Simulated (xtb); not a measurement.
# [CuBr4]− (SMILES [Br][Cu-]([Br])([Br])[Br]) at GFN1-xTB

Wanted: a structure relaxation of [CuBr4]−. 

The calculation is run with xtb 6.7.1.

8 further runs of the same task are left out: 8 set aside as unsound or not needed.

**1. Starting point**

[CuBr4]− has 5 atoms, charge -1, and is taken as a singlet. SMILES: `[Br][Cu-]([Br])([Br])[Br]`. The shape comes from GFN2-xTB, which is rough for such elements, and wasn't checked as a minimum. The run starts from this shape.

Bond lengths: Cu1–Br2 2.320 Å, Cu1–Br3 2.320 Å, Cu1–Br4 2.320 Å, Cu1–Br5 2.320 Å. Angles: Br2–Cu1–Br3 90.0°, Br2–Cu1–Br4 179.2°, Br2–Cu1–Br5 90.0°, Br3–Cu1–Br4 90.0°, Br3–Cu1–Br5 179.2°, Br4–Cu1–Br5 90.0°.

**2. A geometry optimisation at GFN1-xTB**

struc.tmol

```
$coord
     -0.000132280829      0.000888171279     -0.000283458919  cu
      4.383314232376     -0.048017940827      0.039381892437  br
      0.046543954450      4.384372479005     -0.016686281680  br
     -4.383446513204      0.045145557117      0.023905035477  br
     -0.046260495531     -4.382388266575     -0.046317187315  br
$end
```

Started as:

```sh
$ xtb struc.tmol --chrg -1 --gfn 1 -o vtight | tee xtb.out
```

Log:

```text
* xtb version 6.7.1
[...]
          :  # basis functions                  50          :
[...]
          :  # electrons                        40          :
[...]
          :  Hamiltonian                  GFN1-xTB          :
[...]
          :  net charge                         -1          :
          :  unpaired electrons                  0          :
[...]
   *** convergence criteria satisfied after 11 iterations ***
[...]
   *** GEOMETRY OPTIMIZATION CONVERGED AFTER 37 ITERATIONS ***
[...]
   *** convergence criteria satisfied after 3 iterations ***
[...]
         ::                     SUMMARY                     ::
         :::::::::::::::::::::::::::::::::::::::::::::::::::::
         :: total energy             -20.377551911172 Eh    ::
         :: gradient norm              0.000028089855 Eh/a0 ::
         :: HOMO-LUMO gap              0.871391296898 eV    ::
         ::.................................................::
         :: SCC energy               -20.386801201092 Eh    ::
         :: -> electrostatic           0.124544231660 Eh    ::
         :: repulsion energy           0.012895409647 Eh    ::
         :: dispersion energy         -0.003646119728 Eh    ::
         :: halogen bond corr.         0.000000000000 Eh    ::
         :: add. restraining           0.000000000000 Eh    ::
         :: total charge              -0.999999999196 e     ::
         :::::::::::::::::::::::::::::::::::::::::::::::::::::
[...]
        20        2.0000           -0.1977142              -5.3801 (HOMO)
        21        0.0000           -0.1656912              -4.5087 (LUMO)
[...]
     #   Z sym  total        # sym  WBO       # sym  WBO       # sym  WBO
 ---------------------------------------------------------------------------
     1  29 cu   3.349 --     5 br   0.837     2 br   0.837     3 br   0.837
                             4 br   0.837
     2  35 br   1.121 --     1 cu   0.837     4 br   0.139
     3  35 br   1.121 --     1 cu   0.837     5 br   0.139
     4  35 br   1.121 --     1 cu   0.837     2 br   0.139
     5  35 br   1.121 --     1 cu   0.837     3 br   0.139
 ---------------------------------------------------------------------------
[...]
          | TOTAL ENERGY              -20.377551911172 Eh   |
          | GRADIENT NORM               0.000028089855 Eh/α |
          | HOMO-LUMO GAP               0.871391296898 eV   |
           -------------------------------------------------
[...]
```

Standard error:

```text
normal termination of xtb
```

Wall time 0.65 s (1 thread of Intel Xeon at 2.70GHz, shared host).

Step by step:

```tsv
step	energy from the first frame kept (eV)
0	0.0000
2	-0.0704
4	-0.0715
6	-0.0715
8	-0.0716
10	-0.0688
12	-0.0736
14	-0.0747
16	-0.0772
18	-0.0795
20	-0.0841
22	-0.0851
24	-0.0876
26	-0.0901
28	-0.0912
30	-0.0917
32	-0.0919
34	-0.0919
36	-0.0919
```

After the run. Bond lengths: Cu1–Br2 2.372 Å, Cu1–Br3 2.372 Å, Cu1–Br4 2.372 Å, Cu1–Br5 2.372 Å. Angles: Br2–Cu1–Br3 92.6°, Br2–Cu1–Br4 155.2°, Br2–Cu1–Br5 92.7°, Br3–Cu1–Br4 92.7°, Br3–Cu1–Br5 155.2°, Br4–Cu1–Br5 92.6°.

**3. Results**

At GFN1-xTB:

| quantity | value |
| --- | --- |
| total energy at the end | -20.37755 Eh |
| HOMO energy | -5.38 eV |
| LUMO energy | -4.51 eV |
| HOMO–LUMO gap | 0.87 eV |
| dispersion energy | -9.57 kJ/mol |

What this shows: At the final geometry: Bond lengths: Cu1–Br2 2.372 Å, Cu1–Br3 2.372 Å, Cu1–Br4 2.372 Å, Cu1–Br5 2.372 Å. Angles: Br2–Cu1–Br3 92.6°, Br2–Cu1–Br4 155.2°, Br2–Cu1–Br5 92.7°, Br3–Cu1–Br4 92.7°, Br3–Cu1–Br5 155.2°, Br4–Cu1–Br5 92.6°. The optimisation took 37 steps and changed the energy by -0.092 eV. Mulliken charges run from -0.25 on Br3 to -0.01 on Cu1.
